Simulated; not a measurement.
# Cs2NdSe: one candidate of a structure search, part 2 of 2

Where does this trial cell of Cs2NdSe go when cell and atoms are let free?

DFT PBE, scalar-relativistic, plane waves, PAW; 4f electrons in the core of a trivalent norm-conserving potential.

## 4. Full relaxation

The end of the coarse run is made exact in the group found at a tolerance of 0.06 Å and reduced to its primitive cell.

The input, input.yaml:

```yaml
crystal:
  lattice:
    - [6.9420401462, 0.0, 0.0]
    - [-3.4710200731, 6.0119831207, 0.0]
    - [0.0, 0.0, 5.6269478577]
  atoms:
    - { symbol: Cs, position: [0.3333333333, 0.6666666667, 0.0] }
    - { symbol: Cs, position: [0.6666666667, 0.3333333333, 0.0] }
    - { symbol: Nd, position: [0.0, 0.0, 0.5] }
    - { symbol: Se, position: [0.0, 0.0, 0.0] }
basis:
  ecutwfc: 660
kpoints:
  mp_grid: { grid: [12, 12, 8] }
hamiltonian:
  xc: pbe
  pseudopotentials:
    kind: paw
    paw: { Nd: "pseudopotentials/pbe/nc/lanthanide_3plus/Nd.nc.paw" }
scf:
  occupations: { method: gaussian, width: 0.1 }
output:
  forces: true
  stress: true
  eigenvalues: true
relax:
  adjacent_minimum: "off"
  f_tol: 0.01
  max_steps: 80
  cell: { stress_tol: 0.05 }
```

Launch:

```
$ dft run input.yaml --threads 1 --pin off --max-ram 2560MiB --backend cpu --events-out ev --progress --plain --runs-dir out
```

What it wrote, shortened:

```text
Warning: RAYON_NUM_THREADS=1 ignored (pool sized by the plan → 1); use --threads N
Nd: read from a norm-conserving record beside PAW files; such a site has no one-centre terms, and under a hybrid no exact exchange with its core (scaled_semilocal), whatever hamiltonian.pseudopotentials.frozen_core_exchange says
[...]
Pseudopotentials: kind: paw
Pseudopotential: Cs, paw, valence charge 9, recommended cutoff 420 eV (normal), Cs.paw
Pseudopotential: Nd, nc, valence charge 11, recommended cutoff 653.07327 eV (normal), <dir>
Pseudopotential: Se, paw, valence charge 16, recommended cutoff 420 eV (normal), Se.paw
Functional definition: PBE
[...]
Crystal: 4 atoms, lattice volume = 234.843 Å³
Basis set: ecut = 660 eV, 9113 PW (Γ), exchange–correlation on 120×120×96 points (8 copies of the dense FFT grid, shifted against one another)
[...]
  atom   4  Se    -0.00000000    -0.00000000     0.00000000
[...]
--- Stress (GPa, compression-positive) ---
       -0.037966       0.000000       0.000000
        0.000000      -0.037966       0.000000
        0.000000       0.000000      -0.005653
  P = ⅓ Tr σ = -0.0272 GPa (-0.272 kbar)
--- Band table (eV; the first three rows and the last of 95) ---
[... band rows left out ...]
[...]
--- Relaxed structure (2 steps of the walk, 2 accepted, 1 SCFs on fresh bases) ---
  F+E_penalty+E_count = -17852.39956533 eV   max|allowed force component| = 2.313e-18 eV/Å   (the final SCF, on the basis selected at the relaxed cell)
  cell:  # Å, volume = 234.7908 Å³
    - [6.938346766270965, 0.0, 0.0]
    - [-3.4691733831354825, 6.008784559856266, 0.0]
    - [0.0, 0.0, 5.631685736467216]
  atoms:
    - { symbol: Cs, position: [0.33333333333333326, 0.6666666666666666, 0.0] }
    - { symbol: Cs, position: [0.6666666666666667, 0.33333333333333326, 0.0] }
    - { symbol: Nd, position: [6.141027837927412e-37, 0.0, 0.49999999999999994] }
    - { symbol: Se, position: [7.58597556449857e-37, 0.0, 0.0] }
```

Wall time 8.7 min (1 thread of Intel Xeon at 2.50GHz (Skylake/Cascade Lake), shared host); peak memory 1.2 GiB.

Relaxation path:

| step | energy from step 1 (eV/cell) | largest force component (eV/Å) | pressure (GPa) | volume (Å³) |
| --- | --- | --- | --- | --- |
| 1 | 0.0000 | 0.0000 | -0.01 | 234.84 |
| 2 | -0.0001 | 0.0000 | -0.03 | 234.79 |
| 3 | -0.0001 | 0.0000 | -0.03 | 234.79 |

Step 1 is the start. Step 3 repeats the geometry before it on a plane-wave basis chosen anew for that cell, so its energy need not be comparable with the rows above.

|  | before | after | change |
| --- | --- | --- | --- |
| a (Å) | 6.942 | 6.938 | -0.1 % |
| b (Å) | 6.942 | 6.938 | -0.1 % |
| c (Å) | 5.627 | 5.632 | +0.1 % |
| volume (Å³/atom) | 58.71 | 58.70 | 0.0 % |
| shortest distance (Å) | 2.813 | 2.816 | +0.1 % |
| space group (0.01 Å) | P6/mmm | P6/mmm | same |

Forces and stress were held to the start's 24 operations: a distortion of lower symmetry was not tested.

## 5. Results

This closing draws on all 2 parts. Changes of volume or cell count from the first structure of part 1.

```
                              quantity                                                                       value
symmetry at the end (tolerance 0.05 Å)                                                space group P6/mmm (No. 191)
                     conventional cell  a = 6.938 Å, b = 6.938 Å, c = 5.632 Å, α = 90.00°, β = 90.00°, γ = 120.00°
                                volume                                                               58.70 Å³/atom
              energy over the elements                                                               -0.45 eV/atom
                       gap on the mesh                                                                none (metal)
```

The space group P6/mmm (No. 191) is kept, and the volume per atom grows by 52.6 % from the first guess. It lies below the elements, which doesn't yet make it stable: competing phases were not computed in this session. No finished test with a distortion of lower symmetry is shown, so the end may be a saddle point. Unless an input says otherwise, spin-orbit coupling is left out for Nd. Spin polarisation is off in the runs that give these values; a magnetic solution could lie lower. The lanthanide's 4f electrons sit in the core of its potential, so it is trivalent by construction and shows no f bands or moments.

